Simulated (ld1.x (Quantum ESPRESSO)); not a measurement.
**W: generating and testing a PAW potential**

Do these settings give a usable potential? It is generated, then checked for transferability, scattering, ghosts and hardness.

Method: ld1.x (Quantum ESPRESSO) 7.5, PBE, scalar-relativistic.

### Step 1. Settings

Typed settings, in words:

| Property | Result |
| --- | --- |
| element | tungsten (W, Z = 74) |
| type | PAW |
| frozen core | [Kr] 4d10 4f14 |
| valence charge | 14 |
| reference configuration | 5s2 5p6 5d4 6s2 6p0 |
| partial waves | 5s (bound): rcut 1.35, rcutus 1.55 bohr; 6s (bound): rcut 1.35, rcutus 1.55 bohr; 5p (bound): rcut 1.65, rcutus 1.95 bohr; 6p (bound, empty): rcut 1.65, rcutus 1.95 bohr; 5d (bound): rcut 1.60, rcutus 1.75 bohr; 5d channel at 2.7 Ry: rcut 1.60, rcutus 1.75 bohr; 5f channel at 0.2 Ry: rcut 1.40, rcutus 1.95 bohr |
| local potential | all-electron potential smoothed inside 1.85 bohr (lloc = -1) |
| core correction | a·sin(br)/r model core inside 1.05 bohr |
| augmentation charge | PSQ, radius 1.00 bohr |

The nodes and maxima of the atom's own shells, from an earlier all-electron run, set the scale for the radii.

All-electron outer shells of the reference configuration (PBE, scalar-relativistic, ld1.x):

| shell | level (eV) | outermost node (bohr) | outermost maximum (bohr) |
| --- | --- | --- | --- |
| 4d | -238.43 | 0.22 | 0.45 |
| 5s | -79.07 | 0.53 | 0.96 |
| 5p | -43.20 | 0.57 | 1.09 |
| 4f | -33.21 | – | 0.43 |
| 6s | -5.71 | 1.28 | 2.67 |
| 5d | -4.48 | 0.63 | 1.49 |
| 6p | -1.36 | 1.54 | 3.75 |

### Step 2. Generation

W.in

```
 &input
   title='W', zed=74., rel=1, dft='PBE', iswitch=3,
   config='[Xe] 4f14 5d4 5f-2 6s2 6p0',
   nld=4, rlderiv=2.15, eminld=-8.0, emaxld=5.0, deld=0.04
 /
 &inputp
   pseudotype=3, lpaw=.true., tm=.true., lloc=-1, rcloc=1.85,
   nlcc=.true., rcore=1.05,
   which_augfun='PSQ', rmatch_augfun=1.00,
   file_pseudopw='W.UPF', file_wfcaegen='ae.wfc', file_wfcncgen='nc.wfc', file_beta='beta', file_chi='chi', file_wfcusgen='us.wfc'
 /
7
5S  1  0   2.00   0.00  1.35  1.55  0.0
6S  2  0   2.00   0.00  1.35  1.55  0.0
5P  2  1   6.00   0.00  1.65  1.95  0.0
6P  3  1   0.00   0.00  1.65  1.95  0.0
5D  3  2   4.00   0.00  1.60  1.75  0.0
5D  3  2   0.00   2.70  1.60  1.75  0.0
5F  4  3  -2.00   0.20  1.40  1.95  0.0
 &test
   configts(1)='5s2 5p6 5d4 6s2 6p0'
 /
```

The run is started by

```bash
ld1.x < W.in > W.out
```

The output, W.out (without the banner and most projector matrices):

```text
     Program LD1 v.7.5

     !!!!!!!!!!!!!!!!!!! WARNING !!!!!!!!!!!!!!!!!!!!!!!
     Message from routine ld1_readin:
     US requires at least two energies per channel 5F
     !!!!!!!!!!!!!!!!!!!!!!!!!!!!!!!!!!!!!!!!!!!!!!!!!!!
     --------------------------- All-electron run ----------------------------

     W
     scalar relativistic calculation

     atomic number is 74.00
     dft =PBE   lsd =0 sic =0 latt =0  beta=0.20 tr2=1.0E-14
     Exchange-correlation= PBE
                           (   1   4   3   4   0   0   0)
     mesh =1273 r(mesh) =  99.08072 a.u. xmin = -7.00 dx = 0.01250
     1 Ry =  13.60569312 eV, c = 137.03599908

     n l     nl                  e(Ry)          e(Ha)          e(eV)
     1 0     1S 1( 2.00)     -5108.0325     -2554.0163    -69498.3227
     2 0     2S 1( 2.00)      -881.6250      -440.8125    -11995.1197
     2 1     2P 1( 6.00)      -770.9375      -385.4687    -10489.1389
     3 0     3S 1( 2.00)      -203.0444      -101.5222     -2762.5605
     3 1     3P 1( 6.00)      -170.2715       -85.1358     -2316.6624
     4 0     4S 1( 2.00)       -41.8880       -20.9440      -569.9155
     4 1     4P 1( 6.00)       -31.1402       -15.5701      -423.6836
     3 2     3D 1(10.00)      -132.6048       -66.3024     -1804.1802
     5 0     5S 1( 2.00)        -5.8117        -2.9059       -79.0726
     5 1     5P 1( 6.00)        -3.1753        -1.5876       -43.2016
     4 2     4D 1(10.00)       -17.5243        -8.7621      -238.4301
     4 3     4F 1(14.00)        -2.4407        -1.2203       -33.2069
     5 2     5D 1( 4.00)        -0.3293        -0.1646        -4.4800
     6 0     6S 1( 2.00)        -0.4199        -0.2099        -5.7127
     6 1     6P 1( 0.00)        -0.1001        -0.0500        -1.3613

     final scf error:  6.9E-15 reached in  30 iterations

     Etot =  -32285.036163 Ry,  -16142.518081 Ha, -439260.294494 eV

     Ekin =   35580.599384 Ry,   17790.299692 Ha,  484098.716355 eV
     Encl =  -79832.739882 Ry,  -39916.369941 Ha,-1086179.759999 eV
     Eh   =   12612.479938 Ry,    6306.239969 Ha,  171601.531560 eV
     Exc  =    -645.375604 Ry,    -322.687802 Ha,   -8780.782411 eV

     normalization and overlap integrals

     s(1S/1S) =  1.000000  <r> =   0.0183  <r2> =    0.0005  r(max) =   0.0115
     s(2S/2S) =  1.000000  <r> =   0.0776  <r2> =    0.0071  r(max) =   0.0653
     s(2P/2P) =  1.000000  <r> =   0.0694  <r2> =    0.0059  r(max) =   0.0541
     s(3S/3S) =  1.000000  <r> =   0.2010  <r2> =    0.0462  r(max) =   0.1842
     s(3P/3P) =  1.000000  <r> =   0.2013  <r2> =    0.0470  r(max) =   0.1842
     s(4S/4S) =  1.000000  <r> =   0.4495  <r2> =    0.2281  r(max) =   0.4204
     s(4P/4P) =  1.000000  <r> =   0.4780  <r2> =    0.2599  r(max) =   0.4419
     s(3D/3D) =  1.000000  <r> =   0.1824  <r2> =    0.0390  r(max) =   0.1490
     s(5S/5S) =  1.000000  <r> =   1.0670  <r2> =    1.2795  r(max) =   0.9593
     s(5P/5P) =  1.000000  <r> =   1.2493  <r2> =    1.7716  r(max) =   1.0870
     s(4D/4D) =  1.000000  <r> =   0.5113  <r2> =    0.3030  r(max) =   0.4531
     s(4F/4F) =  1.000000  <r> =   0.6078  <r2> =    0.4644  r(max) =   0.4310
     s(5D/5D) =  1.000000  <r> =   2.0741  <r2> =    5.2814  r(max) =   1.4858
     s(6S/6S) =  1.000000  <r> =   3.1762  <r2> =   11.5366  r(max) =   2.6736
     s(6P/6P) =  1.000000  <r> =   4.8422  <r2> =   27.6044  r(max) =   3.7469

     ------------------------ End of All-electron run ------------------------

     --------------------- Generating PAW atomic setup --------------------

      Generating local potential from pseudized AE potential:
      Matching radius rcloc =   1.8500

      Local pseudo, rcloc= 1.861 Estimated cut-off energy=     7.27 Ry

      Computing core charge for nlcc:

       r > 1.06 : true rho core
       r < 1.06 : rho core = a sin(br)/r    a=  11.52  b=   2.54

      Integrated core pseudo-charge :   6.41
      Wfc-us  5S rcutus= 1.562  Estimated cut-off energy=    22.12 Ry
      Wfc-us  6S rcutus= 1.562  Estimated cut-off energy=    43.16 Ry
      Wfc-us  5P rcutus= 1.956  Estimated cut-off energy=    22.34 Ry
      Wfc-us  6P rcutus= 1.956  Estimated cut-off energy=    41.11 Ry
      Wfc-us  5D rcutus= 1.770  Estimated cut-off energy=    36.02 Ry
      Wfc-us  5D rcutus= 1.770  Estimated cut-off energy=    50.72 Ry
      Wfc-us  5F rcutus= 1.956  Estimated cut-off energy=    36.75 Ry

     Required augmentation: PSQ   radius:    1.000000

     Q pseudized with Bessel functions
     Expected ecutrho=     488.5835 due to l1=  3   l2=  3

     Estimated PAW energy = -759.419811 Ryd

     The PAW screened D coefficients
     7.73718     2.78205     0.00000     0.00000     0.00000     0.00000
     0.00000
     2.78205     0.94508     0.00000     0.00000     0.00000     0.00000
     0.00000
     0.00000     0.00000    -0.20932     0.53887     0.00000     0.00000
     0.00000
     0.00000     0.00000     0.53887     0.12833     0.00000     0.00000
     0.00000
     0.00000     0.00000     0.00000     0.00000    -0.06639    -0.06637
     0.00000
     0.00000     0.00000     0.00000     0.00000    -0.06637    -0.06816
     0.00000
     0.00000     0.00000     0.00000     0.00000     0.00000     0.00000
     0.08429

     The PAW descreened D coefficients (US)
    -2.00256    -0.94164     0.00000     0.00000     0.00000     0.00000
     0.00000
    -0.94164    -0.50462     0.00000     0.00000     0.00000     0.00000
     0.00000
     0.00000     0.00000     0.46182    -0.56805     0.00000     0.00000
     0.00000
     0.00000     0.00000    -0.56805    -0.69153     0.00000     0.00000
     0.00000
     0.00000     0.00000     0.00000     0.00000     0.00467    -0.00918
     0.00000
     0.00000     0.00000     0.00000     0.00000    -0.00918    -0.03535
     0.00000
     0.00000     0.00000     0.00000     0.00000     0.00000     0.00000
     1.05846

     ------------------- End of pseudopotential generation -------------------

     [... the all-electron block is printed once more ...]


     Computing logarithmic derivative in   2.14836
     Computing logarithmic derivative in   2.14836
     Computing the partial wave expansion
     R is outside the sphere for l=    0 j= 0.00
     R is outside the sphere for l=    0 j= 0.00
     R is outside the sphere for l=    1 j= 0.00
     R is outside the sphere for l=    1 j= 0.00
     R is outside the sphere for l=    2 j= 0.00
     R is outside the sphere for l=    2 j= 0.00
     R is outside the sphere for l=    3 j= 0.00

     ---------------------- Testing the pseudopotential ----------------------

     W
     scalar relativistic calculation

     atomic number is 74.00   valence charge is 14.00
     dft = SLA  PW   PBX  PBC   lsd =0 sic =0 latt =0  beta=0.20 tr2=1.0E-14
     mesh =1273 r(mesh) =  99.08072 xmin = -7.00 dx = 0.01250

     n l     nl             e AE (Ry)        e PS (Ry)    De AE-PS (Ry)
     1 0     5S   1( 2.00)       -5.81173       -5.81164       -0.00009
     2 1     5P   1( 6.00)       -3.17526       -3.17519       -0.00007
     3 2     5D   1( 4.00)       -0.32927       -0.32924       -0.00003
     2 0     6S   1( 2.00)       -0.41988       -0.41986       -0.00001
     3 1     6P   1( 0.00)       -0.10005       -0.10005       -0.00000

     eps = 1.8E-15  iter =  6

     Etot =  -32285.036163 Ry,  -16142.518081 Ha, -439260.294494 eV
     Etotps =  -759.419796 Ry,    -379.709898 Ha,  -10332.432701 eV

     Ekin =     256.244670 Ry,     128.122335 Ha,    3486.386346 eV
     Encl =    -477.750237 Ry,    -238.875119 Ha,   -6500.123119 eV
     Ehrt =     107.461165 Ry,      53.730583 Ha,    1462.083639 eV
     Ecxc =    -645.375395 Ry,    -322.687697 Ha,   -8780.779567 eV
     (Ecc =     -10.140361 Ry,      -5.070180 Ha,    -137.966636 eV)

     ---------------------- End of pseudopotential test ----------------------
```

It took 2 s on 1 thread of Neoverse-V2, shared host. This counts the later configuration tests of the new file too.

Partial waves on a coarse radial grid (AE all-electron, PS pseudo):

```csv
r (bohr),6s AE,6s PS
0.098,-0.0385,-0.1359
0.195,-0.0715,-0.2599
0.292,0.1415,-0.3640
0.390,0.1731,-0.4418
0.488,0.0483,-0.4877
0.585,-0.1084,-0.5007
0.682,-0.2283,-0.4831
0.780,-0.2902,-0.4384
0.878,-0.2956,-0.3723
0.975,-0.2577,-0.2917
1.072,-0.1905,-0.2019
1.170,-0.1052,-0.1066
1.268,-0.0119,-0.0106
1.365,0.0814,0.0823
1.463,0.1717,0.1719
1.560,0.2546,0.2546
1.658,0.3298,0.3298
1.755,0.3953,0.3953
1.852,0.4516,0.4516
1.950,0.4996,0.4996
2.047,0.5387,0.5387
2.145,0.5704,0.5704
2.242,0.5948,0.5948
2.340,0.6130,0.6130
2.438,0.6255,0.6255
2.535,0.6329,0.6329
```

### Step 3. Testing the new file in other configurations

W.test.in

```
 &input
   title='W', zed=74., rel=1, dft='PBE', iswitch=2,
   config='[Xe] 4f14 5d4 5f-2 6s2 6p0'
 /
 &test
   file_pseudo='W.UPF', nconf=8,
   configts(1)='5s2 5p6 5d4 6s2 6p0',
   configts(2)='5s2 5p6 5d4 6s1 6p0',
   configts(3)='5s2 5p6 5d4 6s0 6p0',
   configts(4)='5s2 5p6 5d3 6s0 6p0',
   configts(5)='5s2 5p5 5d4 6s2 6p0',
   configts(6)='5s2 5p6 5d3 6s2 6p1',
   configts(7)='5s2 5p6 5d4 6s0 6p2',
   configts(8)='5s2 5p6 5d5 6s1 6p0'
 /
```

The run is started by

```bash
ld1.x < W.test.in > W.test.out
```

W.test.out, the pseudopotential blocks:

```text
     ---------------------- Testing the pseudopotential ----------------------

     W
     scalar relativistic calculation

     atomic number is 74.00   valence charge is 14.00
     dft =SLA  PW   PBX  PBC   lsd =0 sic =0 latt =0  beta=0.20 tr2=1.0E-14
     mesh =1273 r(mesh) =  99.08072 xmin = -7.00 dx = 0.01250

     n l     nl             e AE (Ry)        e PS (Ry)    De AE-PS (Ry)
     1 0     5S   1( 2.00)       -5.81173       -5.81164       -0.00009
     2 1     5P   1( 6.00)       -3.17526       -3.17519       -0.00007
     3 2     5D   1( 4.00)       -0.32927       -0.32924       -0.00003
     2 0     6S   1( 2.00)       -0.41988       -0.41986       -0.00001
     3 1     6P   1( 0.00)       -0.10005       -0.10005       -0.00000

     eps = 1.8E-15  iter =  6

     Etot =  -32285.036163 Ry,  -16142.518081 Ha, -439260.294495 eV
     Etotps =  -759.419796 Ry,    -379.709898 Ha,  -10332.432701 eV

     Ekin =     256.244670 Ry,     128.122335 Ha,    3486.386347 eV
     Encl =    -477.750237 Ry,    -238.875119 Ha,   -6500.123120 eV
     Ehrt =     107.461165 Ry,      53.730583 Ha,    1462.083639 eV
     Ecxc =    -645.375395 Ry,    -322.687697 Ha,   -8780.779567 eV
     (Ecc =     -10.140361 Ry,      -5.070180 Ha,    -137.966636 eV)

     ---------------------- End of pseudopotential test ----------------------

     ---------------------- Testing the pseudopotential ----------------------

     W
     [...]
     n l     nl             e AE (Ry)        e PS (Ry)    De AE-PS (Ry)
     1 0     5S   1( 2.00)       -6.36222       -6.36304        0.00082
     2 1     5P   1( 6.00)       -3.72754       -3.72806        0.00053
     3 2     5D   1( 4.00)       -0.86192       -0.86204        0.00012
     2 0     6S   1( 1.00)       -0.89530       -0.89530        0.00001
     3 1     6P   1( 0.00)       -0.50053       -0.50054        0.00002

     eps = 7.9E-15  iter =  9

     Etot =  -32284.383265 Ry,  -16142.191633 Ha, -439251.411371 eV
     Etotps =  -758.766683 Ry,    -379.383342 Ha,  -10323.546643 eV
     dEtot_ae =       0.652898 Ry
     dEtot_ps =       0.653113 Ry,   Delta E=      -0.000216 Ry

     [...]
     ---------------------- End of pseudopotential test ----------------------

     ---------------------- Testing the pseudopotential ----------------------

     W
     [...]
     n l     nl             e AE (Ry)        e PS (Ry)    De AE-PS (Ry)
     1 0     5S   1( 2.00)       -6.99354       -6.99521        0.00167
     2 1     5P   1( 6.00)       -4.35840       -4.35954        0.00114
     3 2     5D   1( 4.00)       -1.46122       -1.46160        0.00038
     2 0     6S   1( 0.00)       -1.41739       -1.41750        0.00011
     3 1     6P   1( 0.00)       -0.95514       -0.95533        0.00019

     eps = 1.0E-15  iter =  9

     Etot =  -32283.230847 Ry,  -16141.615423 Ha, -439235.731921 eV
     Etotps =  -757.613834 Ry,    -378.806917 Ha,  -10307.861337 eV
     dEtot_ae =       1.805316 Ry
     dEtot_ps =       1.805962 Ry,   Delta E=      -0.000646 Ry

     [...]
     ---------------------- End of pseudopotential test ----------------------

     ---------------------- Testing the pseudopotential ----------------------

     W
     [...]
     n l     nl             e AE (Ry)        e PS (Ry)    De AE-PS (Ry)
     1 0     5S   1( 2.00)       -7.93503       -7.93371       -0.00131
     2 1     5P   1( 6.00)       -5.27905       -5.27841       -0.00064
     3 2     5D   1( 3.00)       -2.28639       -2.28647        0.00008
     2 0     6S   1( 0.00)       -2.08186       -2.08206        0.00020
     3 1     6P   1( 0.00)       -1.53018       -1.53131        0.00113

     eps = 3.9E-15  iter =  9

     Etot =  -32281.365306 Ry,  -16140.682653 Ha, -439210.349951 eV
     Etotps =  -755.747709 Ry,    -377.873855 Ha,  -10282.471412 eV
     dEtot_ae =       3.670856 Ry
     dEtot_ps =       3.672087 Ry,   Delta E=      -0.001231 Ry

     [...]
     ---------------------- End of pseudopotential test ----------------------

     ---------------------- Testing the pseudopotential ----------------------

     W
     [...]
     n l     nl             e AE (Ry)        e PS (Ry)    De AE-PS (Ry)
     1 0     5S   1( 2.00)       -6.72999       -6.72780       -0.00219
     2 1     5P   1( 5.00)       -4.05453       -4.05384       -0.00069
     3 2     5D   1( 4.00)       -1.07161       -1.07119       -0.00042
     2 0     6S   1( 2.00)       -0.99032       -0.99069        0.00037
     3 1     6P   1( 0.00)       -0.55306       -0.55347        0.00041

     eps = 6.5E-15  iter = 12

     Etot =  -32281.439054 Ry,  -16140.719527 Ha, -439211.353339 eV
     Etotps =  -755.819977 Ry,    -377.909988 Ha,  -10283.454662 eV
     dEtot_ae =       3.597109 Ry
     dEtot_ps =       3.599819 Ry,   Delta E=      -0.002711 Ry

     [...]
     ---------------------- End of pseudopotential test ----------------------

     ---------------------- Testing the pseudopotential ----------------------

     W
     [...]
     n l     nl             e AE (Ry)        e PS (Ry)    De AE-PS (Ry)
     1 0     5S   1( 2.00)       -6.10223       -6.09991       -0.00232
     2 1     5P   1( 6.00)       -3.45229       -3.45083       -0.00146
     3 2     5D   1( 3.00)       -0.53871       -0.53840       -0.00031
     2 0     6S   1( 2.00)       -0.54475       -0.54476        0.00001
     3 1     6P   1( 1.00)       -0.17498       -0.17498        0.00000

     eps = 5.6E-15  iter = 12

     Etot =  -32284.740861 Ry,  -16142.370430 Ha, -439256.276707 eV
     Etotps =  -759.124817 Ry,    -379.562409 Ha,  -10328.419307 eV
     dEtot_ae =       0.295302 Ry
     dEtot_ps =       0.294979 Ry,   Delta E=       0.000323 Ry

     [...]
     ---------------------- End of pseudopotential test ----------------------

     ---------------------- Testing the pseudopotential ----------------------

     W
     [...]
     n l     nl             e AE (Ry)        e PS (Ry)    De AE-PS (Ry)
     1 0     5S   1( 2.00)       -6.03685       -6.03764        0.00079
     2 1     5P   1( 6.00)       -3.40047       -3.40097        0.00050
     3 2     5D   1( 4.00)       -0.52503       -0.52510        0.00008
     2 0     6S   1( 0.00)       -0.56044       -0.56040       -0.00004
     3 1     6P   1( 2.00)       -0.20156       -0.20153       -0.00003

     eps = 8.5E-15  iter = 11

     Etot =  -32284.355605 Ry,  -16142.177802 Ha, -439251.035033 eV
     Etotps =  -758.739081 Ry,    -379.369540 Ha,  -10323.171090 eV
     dEtot_ae =       0.680558 Ry
     dEtot_ps =       0.680716 Ry,   Delta E=      -0.000158 Ry

     [...]
     ---------------------- End of pseudopotential test ----------------------

     ---------------------- Testing the pseudopotential ----------------------

     W
     [...]
     n l     nl             e AE (Ry)        e PS (Ry)    De AE-PS (Ry)
     1 0     5S   1( 2.00)       -5.66960       -5.67148        0.00188
     2 1     5P   1( 6.00)       -3.04333       -3.04443        0.00110
     3 2     5D   1( 5.00)       -0.24382       -0.24380       -0.00002
     2 0     6S   1( 1.00)       -0.37816       -0.37803       -0.00013
     3 1     6P   1( 0.00)       -0.08390       -0.08388       -0.00002

     eps = 7.7E-15  iter = 12

     Etot =  -32284.923063 Ry,  -16142.461532 Ha, -439258.755698 eV
     Etotps =  -759.306464 Ry,    -379.653232 Ha,  -10330.890738 eV
     dEtot_ae =       0.113099 Ry
     dEtot_ps =       0.113332 Ry,   Delta E=      -0.000233 Ry

     [...]
     ---------------------- End of pseudopotential test ----------------------
```

Energies count from the reference configuration 5s2 5p6 5d4 6s2 6p0; the error is all-electron less pseudo.

```tsv
valence configuration	charge	ΔE all-electron (eV)	error AE − PS (meV)
5s2 5p6 5d4 6s1 6p0	+1	8.883	-2.9
5s2 5p6 5d4 6s0 6p0	+2	24.563	-8.8
5s2 5p6 5d3 6s0 6p0	+3	49.945	-17
5s2 5p5 5d4 6s2 6p0	+1	48.941	-37
5s2 5p6 5d3 6s2 6p1	0	4.018	+4.4
5s2 5p6 5d4 6s0 6p2	0	9.259	-2.1
5s2 5p6 5d5 6s1 6p0	0	1.539	-3.2
```

### Step 4. Scattering by logarithmic derivatives

Taken from the files of the generation run. The phase is arctan(r·u′/u) with u = r·R, unwrapped, with energies in Ry. A pole is an energy at which the radial function vanishes at the test radius. The pseudo phase is shifted by a multiple of π to meet the all-electron one at the reference energy. Levels narrower than the energy grid can be missing from the poles. Left out: s, p, d, where the overlap operator is not positive , so their phases aren't trusted. The last column is the largest difference on the grid between −1 and +1 Ry.

| channel | radius (bohr) | reference (Ry) | poles AE | poles PS | window around the reference with phases within 0.05 rad (Ry) | largest difference near zero (rad) |
| --- | --- | --- | --- | --- | --- | --- |
| f | 2.15 | 0.20 | -2.41 | none | -2.2 to 1.8 | 0.002 |

Phases (rad) along the scan:

```csv
E (Ry),f AE,f PS
-8.00,1.416,-1.723
-7.52,1.412,-1.727
-7.04,1.407,-1.731
-6.56,1.402,-1.736
-6.08,1.397,-1.741
-5.60,1.391,-1.747
-5.12,1.384,-1.753
-4.64,1.376,-1.760
-4.16,1.366,-1.768
-3.68,1.355,-1.777
-3.20,1.339,-1.787
-2.72,1.303,-1.799
-2.24,-1.771,-1.813
-1.76,-1.819,-1.830
-1.28,-1.846,-1.851
-0.80,-1.874,-1.877
-0.32,-1.910,-1.911
0.16,-1.958,-1.958
0.64,-2.027,-2.028
1.12,-2.135,-2.140
1.60,-2.326,-2.349
2.08,-2.708,-2.795
2.56,-3.390,-3.563
3.04,-3.995,-4.127
3.52,-4.305,-4.391
4.00,-4.466,-4.529
4.48,-4.564,-4.614
4.96,-4.629,-4.673
```

### Step 5. Plane-wave convergence, by spherical Bessel functions

A separate test, outside the generator: the pseudo-atom's Hamiltonian at the reference potential is diagonalised in spherical Bessel functions j_l(qr) that vanish at 20 bohr, with q² up to the cutoff.

No cutoffs are read. The overlap operator is not positive in s, p, d (lowest eigenvalue -3.634), so the test is not defined there. The ghost test is not conclusive.

### Step 6. Results

```
                                                quantity                             value
                                                 cutoffs                    not determined
                                            bound ghosts                    not determined
                            largest test error (AE − PS)  -37 meV, for 5s2 5p5 5d4 6s2 6p0
largest phase difference near zero energy, channels read                         0.002 rad
         lowest eigenvalue of the overlap (Bessel basis)                        -3.634 (s)
               density cutoff estimated by the generator                            489 Ry
```

The overlap operator is not positive definite in s, p, d, so a plane-wave run would break down once the basis is large enough. By total energies transferability is fair: the largest error is 37 meV on 48.9 eV, for 5s2 5p5 5d4 6s2 6p0. That test lies far up in energy; among those under 40 eV, nearer to bonding, the largest error is 8.8 meV. No cutoffs are read. Ghosts could not be judged. Near zero energy the phases of the channels with partial waves that could be evaluated agree within 0.002 rad. Note that the frozen 4f shell (-33 eV) lies no deeper than the valence 5s shell (-79 eV). All of this concerns the isolated atom, not yet a solid.
